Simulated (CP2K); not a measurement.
**PM6 run of CH5BN2 (SMILES C=NBN)**

What is the energy difference between two shapes of CH5BN2 at PM6? 

The results are computed with CP2K 2026.2.

4 further runs of the same task are left out: 2 that didn't finish, 2 set aside as unsound or not needed.

### 1 The molecule

CH5BN2 has 9 atoms, charge 0, and is taken as a singlet. As SMILES, `C=NBN`. Geometry: relaxed at GFN2-xTB. This is one conformer, not always the lowest.

Bond lengths: C1–N2 1.237 Å, N2–B3 1.378 Å, B3–N4 1.402 Å, C1–H5 1.091 Å, C1–H6 1.096 Å, B3–H7 1.174 Å, N4–H8 1.003 Å, N4–H9 1.004 Å. Angles: C1–N2–B3 157.8°, N2–B3–N4 121.4°, N2–C1–H5 120.9°, N2–C1–H6 123.6°, N2–B3–H7 117.7°, N4–B3–H7 120.6°, B3–N4–H8 123.1°, B3–N4–H9 123.2°, H5–C1–H6 115.6°, H8–N4–H9 113.5°.

### 2 A single-point energy at PM6

Input file molecule.xyz:

```xyz
9

C     -1.776910     0.146640     0.479120
N     -0.703330     0.219900    -0.130000
B      0.639980     0.456490    -0.322650
N      1.578080    -0.585530    -0.290020
H     -2.706170    -0.074170    -0.049090
H     -1.871670     0.295310     1.561280
H      0.965800     1.544630    -0.617590
H      2.536900    -0.467500    -0.558310
H      1.337310    -1.535780    -0.072730
```

Input file mol.inp:

```
&FORCE_EVAL
   METHOD QUICKSTEP
   &DFT
      &QS
         METHOD PM6
         EPS_DEFAULT 1.0E-10
         &SE
            &COULOMB
               CUTOFF [angstrom] 50
               RC_RANGE [angstrom] 0
            &END COULOMB
            &EXCHANGE
               CUTOFF [angstrom] 50
               RC_RANGE [angstrom] 0
            &END EXCHANGE
         &END SE
      &END QS
      &POISSON
         PERIODIC NONE
         POISSON_SOLVER ANALYTIC
      &END POISSON
      &SCF
         SCF_GUESS ATOMIC
         EPS_SCF 1.0E-07
         MAX_SCF 100
         ADDED_MOS 4
         &DIAGONALIZATION
            ALGORITHM STANDARD
         &END DIAGONALIZATION
         &MIXING
            METHOD DIRECT_P_MIXING
            ALPHA 0.4
         &END MIXING
      &END SCF
      &PRINT
         &MOMENTS
            PERIODIC F
            REFERENCE COM
            MAX_MOMENT 1
         &END MOMENTS
         &MO ON
            ENERGIES T
            OCCUPATION_NUMBERS T
            NDIGITS 6
            &EACH
               QS_SCF 0
            &END EACH
            ADD_LAST NUMERIC
         &END MO
         &HIRSHFELD OFF
         &END HIRSHFELD
      &END PRINT
   &END DFT
   # atoms, cell and kinds
   &SUBSYS
      # box in angstrom
      &CELL
         ABC 13.2 11.1 10.2
         PERIODIC NONE
      &END CELL
      &TOPOLOGY
         COORD_FILE_NAME molecule.xyz
         COORD_FILE_FORMAT XYZ
         &CENTER_COORDINATES
         &END CENTER_COORDINATES
      &END TOPOLOGY
   &END SUBSYS
&END FORCE_EVAL

&GLOBAL
   PROJECT mol
   RUN_TYPE ENERGY
   PRINT_LEVEL MEDIUM
&END GLOBAL
```

Run with:

```
$ OMP_NUM_THREADS=1 cp2k.psmp -i mol.inp -o mol.out
```

Standard output:

```text
CP2K| version string:                                       CP2K version 2026.2
[...]
 GLOBAL| Method name                                                        CP2K
[...]
 GLOBAL| Run type                                                         ENERGY
[...]
                             - Atoms:                                          9
[...]
                             - Spherical basis functions:                     21
[...]
 Number of electrons:                                                         22
[...]
     1 P_Mix/Diag. 0.40E+00    0.0     0.87484123       -15.8805418747 -1.59E+01
[...]
    22 DIIS/Diag.  0.37E-07    0.0     0.00000005       -22.2471095375  2.13E-14
  *** SCF run converged in    22 steps ***
  Core-core repulsion energy [eV]:                           1253.11551155070265
  Core Hamiltonian energy [eV]:                              -960.97228741789183
  Two-electron integral energy [eV]:                        -1795.03572291410705
  Electronic energy [eV]:                                   -1858.49014887494536
  Total energy [eV]:                                         -605.37463732424283
  Atomic reference energy [eV]:                               605.26801134738605
  Heat of formation [kcal/mol]:                                -2.45885363424133
[...]
 SE_DIPOLE| Moment [Debye]         -0.04229321       1.00856935      -0.82569565
 SE_DIPOLE| Derivative [a.u.]       0.00000000       0.00000000       0.00000000
 ENERGY| Total FORCE_EVAL ( QS ) energy [hartree]            -22.247109537517481
[...]
```

Wall time 0.44 s (1 thread of Arm Neoverse N1, shared host); peak memory 0.13 GiB.

### 3 The distorted shape at the same level

Input file molecule.xyz:

```xyz
9

C     -1.773993     0.142515     0.510346
N     -0.806123     0.115775    -0.247329
B      0.662158     0.417519    -0.246604
N      1.709629    -0.606344    -0.116269
H     -2.740759     0.005646    -0.037517
H     -1.940873     0.234605     1.510004
H      1.035072     1.462523    -0.573774
H      2.423509    -0.509648    -0.508354
H      1.233608    -1.542937    -0.051933
```

Input file calc.inp:

```
&GLOBAL
 PROJECT_NAME calc
 RUN_TYPE ENERGY
 PRINT_LEVEL MEDIUM
&END GLOBAL
&FORCE_EVAL
 METHOD QUICKSTEP
 &DFT
  CHARGE 0
  MULTIPLICITY 1
  &QS
   METHOD PM6
   EPS_DEFAULT 1.0E-10
   &SE
    &COULOMB
     CUTOFF [angstrom] 50
     RC_RANGE [angstrom] 0
    &END COULOMB
    &EXCHANGE
     CUTOFF [angstrom] 50
     RC_RANGE [angstrom] 0
    &END EXCHANGE
   &END SE
  &END QS
  &POISSON
   PERIODIC NONE
   POISSON_SOLVER ANALYTIC
  &END POISSON
  &SCF
   SCF_GUESS ATOMIC
   EPS_SCF 1.0E-07
   MAX_SCF 100
   ADDED_MOS 4
   &DIAGONALIZATION
    ALGORITHM STANDARD
   &END DIAGONALIZATION
   &MIXING
    METHOD DIRECT_P_MIXING
    ALPHA 0.4
   &END MIXING
  &END SCF
  &PRINT
   &MOMENTS
    PERIODIC F
    REFERENCE COM
    MAX_MOMENT 1
   &END MOMENTS
   &MO ON
    ENERGIES T
    OCCUPATION_NUMBERS T
    NDIGITS 6
    &EACH
     QS_SCF 0
    &END EACH
    ADD_LAST NUMERIC
   &END MO
   &HIRSHFELD OFF
   &END HIRSHFELD
  &END PRINT
 &END DFT
 &SUBSYS
  &CELL
   ABC [angstrom] 13.2 11 10.1
   PERIODIC NONE
  &END CELL
  &TOPOLOGY
   COORD_FILE_NAME molecule.xyz
   COORD_FILE_FORMAT XYZ
   &CENTER_COORDINATES
   &END CENTER_COORDINATES
  &END TOPOLOGY
 &END SUBSYS
&END FORCE_EVAL
```

Run with:

```
$ OMP_NUM_THREADS=1 cp2k.psmp -i calc.inp > calc.out 2>&1
```

Standard output:

```text
CP2K| version string:                                       CP2K version 2026.2
[...]
 GLOBAL| Method name                                                        CP2K
[...]
 GLOBAL| Run type                                                         ENERGY
[...]
                             - Atoms:                                          9
[...]
                             - Spherical basis functions:                     21
[...]
 Number of electrons:                                                         22
[...]
     1 P_Mix/Diag. 0.40E+00    0.0     0.90526125       -15.8456011334 -1.58E+01
[...]
    23 DIIS/Diag.  0.37E-07    0.0     0.00000004       -22.2168775757 -7.82E-14
  *** SCF run converged in    23 steps ***
  Core-core repulsion energy [eV]:                           1243.20106736758476
  Core Hamiltonian energy [eV]:                              -960.52286827997330
  Two-electron integral energy [eV]:                        -1774.46036578780308
  Electronic energy [eV]:                                   -1847.75305117387461
  Total energy [eV]:                                         -604.55198380629020
  Atomic reference energy [eV]:                               605.26801134738605
  Heat of formation [kcal/mol]:                                16.51198866864190
[...]
 SE_DIPOLE| Moment [Debye]          0.27194847       0.91511774      -0.57820258
 SE_DIPOLE| Derivative [a.u.]       0.00000000       0.00000000       0.00000000
 ENERGY| Total FORCE_EVAL ( QS ) energy [hartree]            -22.216877575692635
[...]
```

Wall time 0.46 s (1 thread of Arm Neoverse N1, shared host); peak memory 0.13 GiB.

### 4 Outcome

At PM6:

```
                              quantity          value
             first shape: total energy   -22.24711 Eh
            first shape: dipole moment         1.30 D
              first shape: HOMO energy       -8.71 eV
              first shape: LUMO energy        1.01 eV
            first shape: HOMO–LUMO gap        9.72 eV
        first shape: heat of formation  -2.5 kcal/mol
         distorted shape: total energy   -22.21688 Eh
        distorted shape: dipole moment         1.12 D
          distorted shape: HOMO energy       -9.24 eV
          distorted shape: LUMO energy        0.99 eV
        distorted shape: HOMO–LUMO gap       10.23 eV
    distorted shape: heat of formation  16.5 kcal/mol
energy change with the atoms displaced       0.823 eV
```

**Reading.** With the atoms displaced the energy rises by 0.82 eV (79.4 kJ/mol). The first shape isn't relaxed at this level, so the change isn't measured from a minimum.
